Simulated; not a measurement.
# FrI (CsI-type): response to moved atoms and strain

Aim: move atoms of FrI (CsI-type) or strain its cell, and read the forces, the stress and the rise in energy. The cell was built by placing the elements on the sites of a structure type; the runs don't test whether it is the stable form.

Computed with an electronic-structure code (DFT PBEsol, scalar-relativistic, plane waves, PAW, unless a step's input says otherwise).

### 1 Starting point

The structure is tetragonal, space group P4/mmm (No. 123). The conventional cell has a = 4.566 Å, b = 4.566 Å, c = 4.592 Å, α = 90.00°, β = 90.00°, γ = 90.00°. Fr (site symmetry 4/mmm) has 8 I at 3.96 Å as nearest neighbours. Around I (site symmetry 4/mmm) lie 8 Fr at 3.96 Å.

Structure file:

```
Fr I
1.0
     4.56649    0.00000    0.00000
     0.00000    4.56649    0.00000
     0.00000    0.00000    4.59160
Fr I
1 1
Direct
  0.00000 0.00000 0.00000
  0.50000 0.50000 0.50000
```

An earlier run at PBEsol left this cell at 47.874 Å³/atom and 0.00 GPa (6×6×6 mesh).

The changes: atom 1 (Fr) moved 0.05 Å along y; strain e3 = +0.03, atoms carried along.

### 2 Atom 1 (Fr) moved 0.05 Å along y

The input, input.yaml:

```yaml
crystal:
  lattice:
    - [4.5664890905, 0.0, 0.0]
    - [0.0, 4.5664890905, 0.0]
    - [0.0, 0.0, 4.5915991114]
  atoms:
    - { symbol: Fr, position: [0.0, 0.0109493309, 0.0] }
    - { symbol: I, position: [0.5, 0.5, 0.5] }
basis:
  ecutwfc: 600
  ecutrho_ratio: 5
kpoints:
  mp_grid: { grid: [6, 6, 6] }
hamiltonian:
  xc: pbesol
scf:
  occupations: { method: gaussian, width: 0.05 }
output:
  forces: true
  stress: true
  eigenvalues: true
```

Output, shortened:

```text
Warning: RAYON_NUM_THREADS=4 ignored (pool sized by the plan → 4); use --threads N
[...]
Pseudopotentials: kind: paw
Pseudopotential: Fr, paw, valence charge 19, recommended cutoff 480 eV (normal), Fr.paw
Pseudopotential: I, paw, valence charge 17, recommended cutoff 420 eV (normal), I.paw
Functional definition: PBEsol
[...]
Crystal: 2 atoms, lattice volume = 95.748 Å³
Basis set: ecut = 600 eV, 3191 PW (Γ), exchange–correlation on 90×90×90 points (8 copies of the dense FFT grid, shifted against one another)
Bands: 22, of which v1, the nominal top of the filled ones, is band 18 counted from 1 (17 counted from 0)
Symmetry: 4 space group operations
Space group: Pmm2 (ITA 25), of the structure as read, at distance tolerance 4.6e-5 Å
k-points: 64 of 216 (time reversal used)
[...]
SCF iter   1: F=—  HF=-21984.270552 eV  |F-HF|=—  |Δ(HF+E_count)|=         —  Δρ=6.58e-2  dr2=1.08e1  ethr=3.10e-3  ⟨swp⟩=7.6  Hψ=7425  notcnv=0
[...]
SCF iter   8: F=-21979.999990 eV  HF=-21979.999990 eV  |F-HF|=8.96e-9  |Δ(HF+E_count)|=   1.59e-7  Δρ=3.42e-6  dr2=9.30e-9  ethr=2.78e-10  ⟨swp⟩=8.8  Hψ=8529  notcnv=0
[...]
SCF converged after 8 iterations
Free energy (F): -21979.999990 eV
[...]
E sigma→0 (E₀):  -21979.999990 eV
Fermi energy:    7.025337 eV
[...]
--- Forces (eV/Å), atoms counted from 1 ---
  atom   1  Fr     0.00000000    -0.04168048     0.00000000
  atom   2  I      0.00000000     0.04160977     0.00000000
[...]
--- Stress (GPa, compression-positive) ---
        0.041107       0.000000       0.000000
        0.000000       0.036396       0.000000
        0.000000       0.000000      -0.048214
  P = ⅓ Tr σ = 0.0098 GPa (0.098 kbar)
--- Band table (eV; the first three rows and the last of 64) ---
  k-point 0: bands = ["-45.7947", "-45.7937", "-45.7920", "-45.7914", "-45.7913", "-37.5205", "-37.5204", "-37.5196", "-37.5192", "-37.5181", "-16.8838", "-5.3637", "-0.5235", "-0.5118", "-0.5112", "5.3020", "5.3220", "5.3239", "8.7267", "9.4586", "9.4777", "13.6134"]
[...]
```

Run time: 8.7 s. Hardware: 4 threads of an x86-64 CPU, shared host; peak memory 0.68 GiB.

Result: volume 47.874 Å³/atom, pressure 0.01 GPa, mesh gap 3.40 eV.

Forces on the atoms, as numbers:

```csv
atom,x (eV/Å),y (eV/Å),z (eV/Å)
Fr1,0.000,-0.042,0.000
I2,0.000,0.042,0.000
```

### 3 Strain e3 = +0.03, atoms carried along

input.yaml: that of step 2 with these lines changed.

```diff
@@ -4,5 +4,5 @@
     - [0.0, 4.5664890905, 0.0]
-    - [0.0, 0.0, 4.5915991114]
+    - [0.0, 0.0, 4.7293470847]
   atoms:
-    - { symbol: Fr, position: [0.0, 0.0109493309, 0.0] }
+    - { symbol: Fr, position: [0.0, 0.0, 0.0] }
     - { symbol: I, position: [0.5, 0.5, 0.5] }
```

Output, shortened:

```text
Warning: RAYON_NUM_THREADS=4 ignored (pool sized by the plan → 4); use --threads N
[...]
[... 4 set-up lines as earlier in the session ...]
[...]
Crystal: 2 atoms, lattice volume = 98.620 Å³
Basis set: ecut = 600 eV, 3279 PW (Γ), exchange–correlation on 90×90×90 points (8 copies of the dense FFT grid, shifted against one another)
Bands: 22, of which v1, the nominal top of the filled ones, is band 18 counted from 1 (17 counted from 0)
Symmetry: 16 space group operations
Space group: P4/mmm (ITA 123), of the structure as read, at distance tolerance 4.6e-5 Å
k-points: 40 of 216
[...]
SCF iter   1: F=—  HF=-21984.298925 eV  |F-HF|=—  |Δ(HF+E_count)|=         —  Δρ=6.51e-2  dr2=1.10e1  ethr=3.10e-3  ⟨swp⟩=7.7  Hψ=4669  notcnv=0
[...]
SCF iter   8: F=-21979.993871 eV  HF=-21979.993871 eV  |F-HF|=1.61e-8  |Δ(HF+E_count)|=   2.38e-7  Δρ=3.24e-6  dr2=1.25e-8  ethr=2.78e-10  ⟨swp⟩=8.6  Hψ=5214  notcnv=0
[...]
SCF converged after 8 iterations
Free energy (F): -21979.993871 eV
[...]
E sigma→0 (E₀):  -21979.993871 eV
Fermi energy:    6.688321 eV
[...]
--- Forces (eV/Å), atoms counted from 1 ---
  atom   1  Fr    -0.00000000     0.00000000     0.00000000
  atom   2  I      0.00000000     0.00000000     0.00000000
[...]
--- Stress (GPa, compression-positive) ---
       -0.166707       0.000000       0.000000
        0.000000      -0.166707       0.000000
        0.000000       0.000000      -0.725279
  P = ⅓ Tr σ = -0.3529 GPa (-3.529 kbar)
--- Band table (eV; the first three rows and the last of 40) ---
  k-point 0: bands = ["-46.1551", "-46.1525", "-46.1495", "-46.1484", "-46.1484", "-37.8048", "-37.8046", "-37.8046", "-37.7994", "-37.7980", "-17.2331", "-5.6217", "-0.9053", "-0.8407", "-0.8407", "4.9148", "5.0480", "5.0480", "8.3212", "9.1737", "9.2549", "13.1558"]
[...]
```

Run time: 4.1 s. Hardware: 4 threads of an x86-64 CPU, shared host; peak memory 0.69 GiB.

Result: volume 49.310 Å³/atom, pressure -0.35 GPa, mesh gap 3.27 eV.

### 4 The distortions side by side

| change | change of free energy (meV/atom) | largest force (eV/Å) | largest change of stress (GPa) |
| --- | --- | --- | --- |
| atom 1 (Fr) moved 0.05 Å along y | 0.52 | 0.042 | 0.01 |
| strain e3 = +0.03, atoms carried along | 3.58 | 0.000 | 0.67 |

Moving atom 1 by 0.05 Å meets a restoring force of 0.042 eV/Å along the move, a force constant of about 0.8 eV/Å². The strain e3 = +0.03 changes that stress component by -0.67 GPa (compression positive), a ratio of 22 GPa; that is a secant over a finite strain with the atoms carried along, not the elastic constant. Not one of these changes lowers the energy. Spin–orbit coupling, which matters for such heavy elements, is left out. No dispersion term is included, so distances between weakly bound layers or units are the least certain numbers.
